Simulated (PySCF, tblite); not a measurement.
# C₁₀H₁₀Fe: changes of charge, part 2 of 2

tblite 0.8.0 and PySCF 2.14.0. Atoms count from 0. The steps go on from the part before.

## 9. Single point (C₁₀H₁₀Fe): CAM-B3LYP-D3(BJ)/ma-def2-SVP in dimethylsulfoxide

Geometry: PBE0-D3(BJ)/def2-SVP.

What the job is given:

```
{"job": {"kind": "sp", "xc": "CAM-B3LYP", "basis": "ma-def2-SVP", "d3": "d3bj", "grid": 2, "solvent": "dimethylsulfoxide"}, "charge": 0, "multiplicity": 1}
Fe     0.000321     0.001711     0.000374
C      1.211434    -0.000304     1.638148
C      0.376095     1.155187     1.635854
C     -0.980919     0.717968     1.634323
C     -0.984428    -0.707779     1.635260
C      0.370408    -1.151654     1.637345
C      1.212814     0.001082    -1.637397
C      0.374985     1.154611    -1.636754
C     -0.980939     0.714428    -1.636074
C     -0.981281    -0.711200    -1.635850
C      0.374426    -1.152037    -1.636375
H      2.300191    -0.003008     1.619510
H      0.715138     2.189793     1.615236
H     -1.860150     1.359983     1.611914
H     -1.866789    -1.345515     1.613711
H      0.704361    -2.187940     1.618152
H      2.301558     0.000811    -1.617774
H      0.711723     2.189982    -1.616711
H     -1.861608     1.354517    -1.614996
H     -1.862252    -1.350867    -1.614579
H      0.710647    -2.187569    -1.616088
```

Standard output:

```text
final grid: 179056 points
cycle   1  E = -1650.2429027293  dE = -5.390e-04  |g| = 1.897e-02  |ddm| = 1.306e+00
cycle   2  E = -1650.2427325497  dE =  1.702e-04  |g| = 4.162e-02  |ddm| = 3.787e-01
cycle   3  E = -1650.2429315182  dE = -1.990e-04  |g| = 2.119e-02  |ddm| = 1.492e-01
cycle   4  E = -1650.2430003393  dE = -6.882e-05  |g| = 1.199e-03  |ddm| = 6.622e-02
cycle   5  E = -1650.2430009860  dE = -6.467e-07  |g| = 5.965e-04  |ddm| = 2.421e-02
cycle   6  E = -1650.2430010842  dE = -9.818e-08  |g| = 1.238e-04  |ddm| = 9.645e-03
cycle   7  E = -1650.2430010873  dE = -3.119e-09  |g| = 1.526e-05  |ddm| = 6.188e-04
converged SCF energy = -1650.2430010873
```

Wall time 26 s (1 thread of Intel Xeon 6975P-C, shared host); peak memory 1.5 GiB.

## 10. Single point (C10H10Fe+ (doublet)): CAM-B3LYP-D3(BJ)/ma-def2-SVP in dimethylsulfoxide

Geometry: PBE0-D3(BJ)/def2-SVP.

What the job is given:

```
{"job": {"kind": "sp", "xc": "CAM-B3LYP", "basis": "ma-def2-SVP", "d3": "d3bj", "grid": 2, "solvent": "dimethylsulfoxide"}, "charge": 1, "multiplicity": 2}
Fe    -0.002085     0.003936    -0.000460
C      1.202683    -0.000421     1.761993
C      0.377742     1.153263     1.717496
C     -0.980490     0.724463     1.655781
C     -0.987033    -0.704961     1.658772
C      0.366789    -1.146090     1.722546
C      1.204666     0.002106    -1.761241
C      0.374618     1.152274    -1.719956
C     -0.981820     0.717790    -1.658545
C     -0.982312    -0.711674    -1.658558
C      0.373589    -1.147170    -1.720175
H      2.292828    -0.005696     1.774695
H      0.725042     2.186384     1.709415
H     -1.856501     1.371453     1.621180
H     -1.868898    -1.344053     1.625808
H      0.704226    -2.182512     1.717501
H      2.294825     0.001558    -1.772900
H      0.717398     2.186924    -1.713183
H     -1.860585     1.361140    -1.625961
H     -1.861540    -1.354379    -1.625515
H      0.715525    -2.182106    -1.712662
```

Standard output:

```text
final grid: 179056 points
cycle   1  E = -1650.0735887566  dE = -3.656e-04  |g| = 3.329e-02  |ddm| = 1.319e+00
cycle   2  E = -1650.0690601699  dE =  4.529e-03  |g| = 1.255e-01  |ddm| = 4.722e-01
cycle   3  E = -1650.0739914827  dE = -4.931e-03  |g| = 3.911e-03  |ddm| = 2.344e-01
cycle   4  E = -1650.0739996102  dE = -8.128e-06  |g| = 5.796e-04  |ddm| = 1.926e-02
cycle   5  E = -1650.0739999031  dE = -2.929e-07  |g| = 2.610e-04  |ddm| = 1.548e-02
cycle   6  E = -1650.0739999432  dE = -4.007e-08  |g| = 4.213e-05  |ddm| = 2.558e-03
cycle   7  E = -1650.0739999453  dE = -2.111e-09  |g| = 2.064e-05  |ddm| = 4.651e-04
converged SCF energy = -1650.0739999453
```

It took 40 s on 1 thread of Intel Xeon 6975P-C, shared host; peak memory 1.6 GiB.

## 11. Single point (C10H10Fe): CAM-B3LYP-D3(BJ)/ma-def2-SVP in tetrahydrofuran

Geometry: PBE0-D3(BJ)/def2-SVP.

What the job is given:

```
{"job": {"kind": "sp", "xc": "CAM-B3LYP", "basis": "ma-def2-SVP", "d3": "d3bj", "grid": 2, "solvent": "tetrahydrofuran"}, "charge": 0, "multiplicity": 1}
Fe     0.000321     0.001711     0.000374
C      1.211434    -0.000304     1.638148
C      0.376095     1.155187     1.635854
C     -0.980919     0.717968     1.634323
C     -0.984428    -0.707779     1.635260
C      0.370408    -1.151654     1.637345
C      1.212814     0.001082    -1.637397
C      0.374985     1.154611    -1.636754
C     -0.980939     0.714428    -1.636074
C     -0.981281    -0.711200    -1.635850
C      0.374426    -1.152037    -1.636375
H      2.300191    -0.003008     1.619510
H      0.715138     2.189793     1.615236
H     -1.860150     1.359983     1.611914
H     -1.866789    -1.345515     1.613711
H      0.704361    -2.187940     1.618152
H      2.301558     0.000811    -1.617774
H      0.711723     2.189982    -1.616711
H     -1.861608     1.354517    -1.614996
H     -1.862252    -1.350867    -1.614579
H      0.710647    -2.187569    -1.616088
```

Standard output:

```text
final grid: 179056 points
cycle   1  E = -1650.2417455371  dE = -3.487e-04  |g| = 1.613e-02  |ddm| = 1.067e+00
cycle   2  E = -1650.2416013067  dE =  1.442e-04  |g| = 3.708e-02  |ddm| = 2.962e-01
cycle   3  E = -1650.2417662503  dE = -1.649e-04  |g| = 1.740e-02  |ddm| = 1.306e-01
cycle   4  E = -1650.2418128451  dE = -4.659e-05  |g| = 9.069e-04  |ddm| = 5.307e-02
cycle   5  E = -1650.2418131847  dE = -3.396e-07  |g| = 4.843e-04  |ddm| = 1.544e-02
cycle   6  E = -1650.2418132485  dE = -6.383e-08  |g| = 9.971e-05  |ddm| = 7.222e-03
cycle   7  E = -1650.2418132505  dE = -1.971e-09  |g| = 1.208e-05  |ddm| = 4.604e-04
converged SCF energy = -1650.2418132505
```

Wall time 26 s (1 thread of Intel Xeon 6975P-C, shared host); peak memory 1.6 GiB.

## 12. Single point (C10H10Fe+ (doublet)): CAM-B3LYP-D3(BJ)/ma-def2-SVP in tetrahydrofuran

Geometry: PBE0-D3(BJ)/def2-SVP.

What the job is given:

```
{"job": {"kind": "sp", "xc": "CAM-B3LYP", "basis": "ma-def2-SVP", "d3": "d3bj", "grid": 2, "solvent": "tetrahydrofuran"}, "charge": 1, "multiplicity": 2}
Fe    -0.002085     0.003936    -0.000460
C      1.202683    -0.000421     1.761993
C      0.377742     1.153263     1.717496
C     -0.980490     0.724463     1.655781
C     -0.987033    -0.704961     1.658772
C      0.366789    -1.146090     1.722546
C      1.204666     0.002106    -1.761241
C      0.374618     1.152274    -1.719956
C     -0.981820     0.717790    -1.658545
C     -0.982312    -0.711674    -1.658558
C      0.373589    -1.147170    -1.720175
H      2.292828    -0.005696     1.774695
H      0.725042     2.186384     1.709415
H     -1.856501     1.371453     1.621180
H     -1.868898    -1.344053     1.625808
H      0.704226    -2.182512     1.717501
H      2.294825     0.001558    -1.772900
H      0.717398     2.186924    -1.713183
H     -1.860585     1.361140    -1.625961
H     -1.861540    -1.354379    -1.625515
H      0.715525    -2.182106    -1.712662
```

Standard output:

```text
final grid: 179056 points
cycle   1  E = -1650.0646212436  dE = -2.145e-04  |g| = 2.804e-02  |ddm| = 1.107e+00
cycle   2  E = -1650.0613940216  dE =  3.227e-03  |g| = 1.058e-01  |ddm| = 3.726e-01
cycle   3  E = -1650.0649052923  dE = -3.511e-03  |g| = 3.559e-03  |ddm| = 1.987e-01
cycle   4  E = -1650.0649117327  dE = -6.440e-06  |g| = 4.013e-04  |ddm| = 1.594e-02
cycle   5  E = -1650.0649118714  dE = -1.387e-07  |g| = 1.891e-04  |ddm| = 9.891e-03
cycle   6  E = -1650.0649118920  dE = -2.067e-08  |g| = 3.938e-05  |ddm| = 1.540e-03
cycle   7  E = -1650.0649118936  dE = -1.571e-09  |g| = 1.960e-05  |ddm| = 3.128e-04
converged SCF energy = -1650.0649118936
```

Run time: 39 s. Hardware: 1 thread of Intel Xeon 6975P-C, shared host; peak memory 1.6 GiB.

## 13. Single point (C10H10Fe): CAM-B3LYP-D3(BJ)/ma-def2-SVP in water

Geometry: PBE0-D3(BJ)/def2-SVP.

What the job is given:

```
{"job": {"kind": "sp", "xc": "CAM-B3LYP", "basis": "ma-def2-SVP", "d3": "d3bj", "grid": 2, "solvent": "water"}, "charge": 0, "multiplicity": 1}
Fe     0.000321     0.001711     0.000374
C      1.211434    -0.000304     1.638148
C      0.376095     1.155187     1.635854
C     -0.980919     0.717968     1.634323
C     -0.984428    -0.707779     1.635260
C      0.370408    -1.151654     1.637345
C      1.212814     0.001082    -1.637397
C      0.374985     1.154611    -1.636754
C     -0.980939     0.714428    -1.636074
C     -0.981281    -0.711200    -1.635850
C      0.374426    -1.152037    -1.636375
H      2.300191    -0.003008     1.619510
H      0.715138     2.189793     1.615236
H     -1.860150     1.359983     1.611914
H     -1.866789    -1.345515     1.613711
H      0.704361    -2.187940     1.618152
H      2.301558     0.000811    -1.617774
H      0.711723     2.189982    -1.616711
H     -1.861608     1.354517    -1.614996
H     -1.862252    -1.350867    -1.614579
H      0.710647    -2.187569    -1.616088
```

Standard output:

```text
final grid: 179056 points
cycle   1  E = -1650.2430001493  dE = -5.568e-04  |g| = 1.920e-02  |ddm| = 1.326e+00
cycle   2  E = -1650.2428285679  dE =  1.716e-04  |g| = 4.194e-02  |ddm| = 3.859e-01
cycle   3  E = -1650.2430296686  dE = -2.011e-04  |g| = 2.150e-02  |ddm| = 1.506e-01
cycle   4  E = -1650.2431005451  dE = -7.088e-05  |g| = 1.226e-03  |ddm| = 6.739e-02
cycle   5  E = -1650.2431012260  dE = -6.810e-07  |g| = 6.056e-04  |ddm| = 2.511e-02
cycle   6  E = -1650.2431013274  dE = -1.014e-07  |g| = 1.259e-04  |ddm| = 9.860e-03
cycle   7  E = -1650.2431013306  dE = -3.223e-09  |g| = 1.558e-05  |ddm| = 6.334e-04
converged SCF energy = -1650.2431013306
```

It took 26 s on 1 thread of Intel Xeon 6975P-C, shared host; peak memory 1.6 GiB.

## 14. Single point (C10H10Fe+ (doublet)): CAM-B3LYP-D3(BJ)/ma-def2-SVP in water

Geometry: PBE0-D3(BJ)/def2-SVP.

What the job is given:

```
{"job": {"kind": "sp", "xc": "CAM-B3LYP", "basis": "ma-def2-SVP", "d3": "d3bj", "grid": 2, "solvent": "water"}, "charge": 1, "multiplicity": 2}
Fe    -0.002085     0.003936    -0.000460
C      1.202683    -0.000421     1.761993
C      0.377742     1.153263     1.717496
C     -0.980490     0.724463     1.655781
C     -0.987033    -0.704961     1.658772
C      0.366789    -1.146090     1.722546
C      1.204666     0.002106    -1.761241
C      0.374618     1.152274    -1.719956
C     -0.981820     0.717790    -1.658545
C     -0.982312    -0.711674    -1.658558
C      0.373589    -1.147170    -1.720175
H      2.292828    -0.005696     1.774695
H      0.725042     2.186384     1.709415
H     -1.856501     1.371453     1.621180
H     -1.868898    -1.344053     1.625808
H      0.704226    -2.182512     1.717501
H      2.294825     0.001558    -1.772900
H      0.717398     2.186924    -1.713183
H     -1.860585     1.361140    -1.625961
H     -1.861540    -1.354379    -1.625515
H      0.715525    -2.182106    -1.712662
```

Standard output:

```text
final grid: 179056 points
cycle   1  E = -1650.0742718612  dE = -3.807e-04  |g| = 3.371e-02  |ddm| = 1.336e+00
cycle   2  E = -1650.0696308755  dE =  4.641e-03  |g| = 1.271e-01  |ddm| = 4.809e-01
cycle   3  E = -1650.0746850587  dE = -5.054e-03  |g| = 3.935e-03  |ddm| = 2.372e-01
cycle   4  E = -1650.0746933228  dE = -8.264e-06  |g| = 5.973e-04  |ddm| = 1.965e-02
cycle   5  E = -1650.0746936340  dE = -3.112e-07  |g| = 2.684e-04  |ddm| = 1.606e-02
cycle   6  E = -1650.0746936764  dE = -4.244e-08  |g| = 4.247e-05  |ddm| = 2.667e-03
cycle   7  E = -1650.0746936786  dE = -2.157e-09  |g| = 2.068e-05  |ddm| = 4.792e-04
converged SCF energy = -1650.0746936786
```

It took 40 s on 1 thread of Intel Xeon 6975P-C, shared host; peak memory 1.6 GiB.

## 15. Changes of charge: CAM-B3LYP-D3(BJ)/ma-def2-SVP

This step combines the energies above: geometries from PBE0-D3(BJ)/def2-SVP, zero-point and thermal terms from GFN2-xTB.

What the job is given:

```
{"job": {"kind": "rx", "dirs": [1], "deep": 6, "no_vertical": 1, "level": {"xc": "CAM-B3LYP", "basis": "ma-def2-SVP", "d3": "d3bj", "solvents": ["dimethylsulfoxide", "tetrahydrofuran", "water"]}}, "charge": 0, "multiplicity": 1}
Fe     0.000321     0.001711     0.000374
C      1.211434    -0.000304     1.638148
C      0.376095     1.155187     1.635854
C     -0.980919     0.717968     1.634323
C     -0.984428    -0.707779     1.635260
C      0.370408    -1.151654     1.637345
C      1.212814     0.001082    -1.637397
C      0.374985     1.154611    -1.636754
C     -0.980939     0.714428    -1.636074
C     -0.981281    -0.711200    -1.635850
C      0.374426    -1.152037    -1.636375
H      2.300191    -0.003008     1.619510
H      0.715138     2.189793     1.615236
H     -1.860150     1.359983     1.611914
H     -1.866789    -1.345515     1.613711
H      0.704361    -2.187940     1.618152
H      2.301558     0.000811    -1.617774
H      0.711723     2.189982    -1.616711
H     -1.861608     1.354517    -1.614996
H     -1.862252    -1.350867    -1.614579
H      0.710647    -2.187569    -1.616088
```

Output (the driver's rows laid out field by field):

```text
ionisation and electron attachment, CAM-B3LYP-D3(BJ)/ma-def2-SVP // PBE0-D3(BJ)/def2-SVP

row 1
  change                  oxidation
  charge                  1
  multiplicity            2
  formula                 C10H10Fe
  kept                    yes
  pieces                  1
  point_group             C2v
  adiabatic_electronic_ev 6.5235
  adiabatic_ev            6.506
  free_energy_ev          6.4243
  s2                      0.783
  bonds_moved             0 1 2.037 2.135; 0 6 2.038 2.135; 0 5 2.036 2.104; 0 10 2.037 2.103
  spin_on                 0 Fe 1.213
  charge_moved            0 Fe 0.257
  vertical_back_ev        6.4574
  relaxation_parent_ev    0.0661
  solution                solvent dimethylsulfoxide, absolute_potential_v 4.4996, solvation_parent_kj -15.82, solvation_ion_kj -201.52; solvent tetrahydrofuran, absolute_potential_v 4.7145, solvation_parent_kj -12.7, solvation_ion_kj -177.66; solvent water, absolute_potential_v 4.4834, solvation_parent_kj -16.08, solvation_ion_kj -203.35
```

Wall time 14 min (1 thread of Intel Xeon 6975P-C, shared host); peak memory 1.6 GiB.

## 16. Summary of results

What follows sums up all 2 parts.

| quantity | value |
| --- | --- |
| strongest single infrared mode (GFN2-xTB) | 3119 cm⁻¹, 133 km/mol |
| zero-point energy (GFN2-xTB) | 100.5 kcal/mol |
| surface potential, least and greatest | -0.77 V and 0.82 V |

In words: All 57 modes are real, so the xTB geometry is a minimum. GFN2-xTB is a fitted tight-binding method: band positions and strengths are rough. Its intensities can rank the bands wrongly.
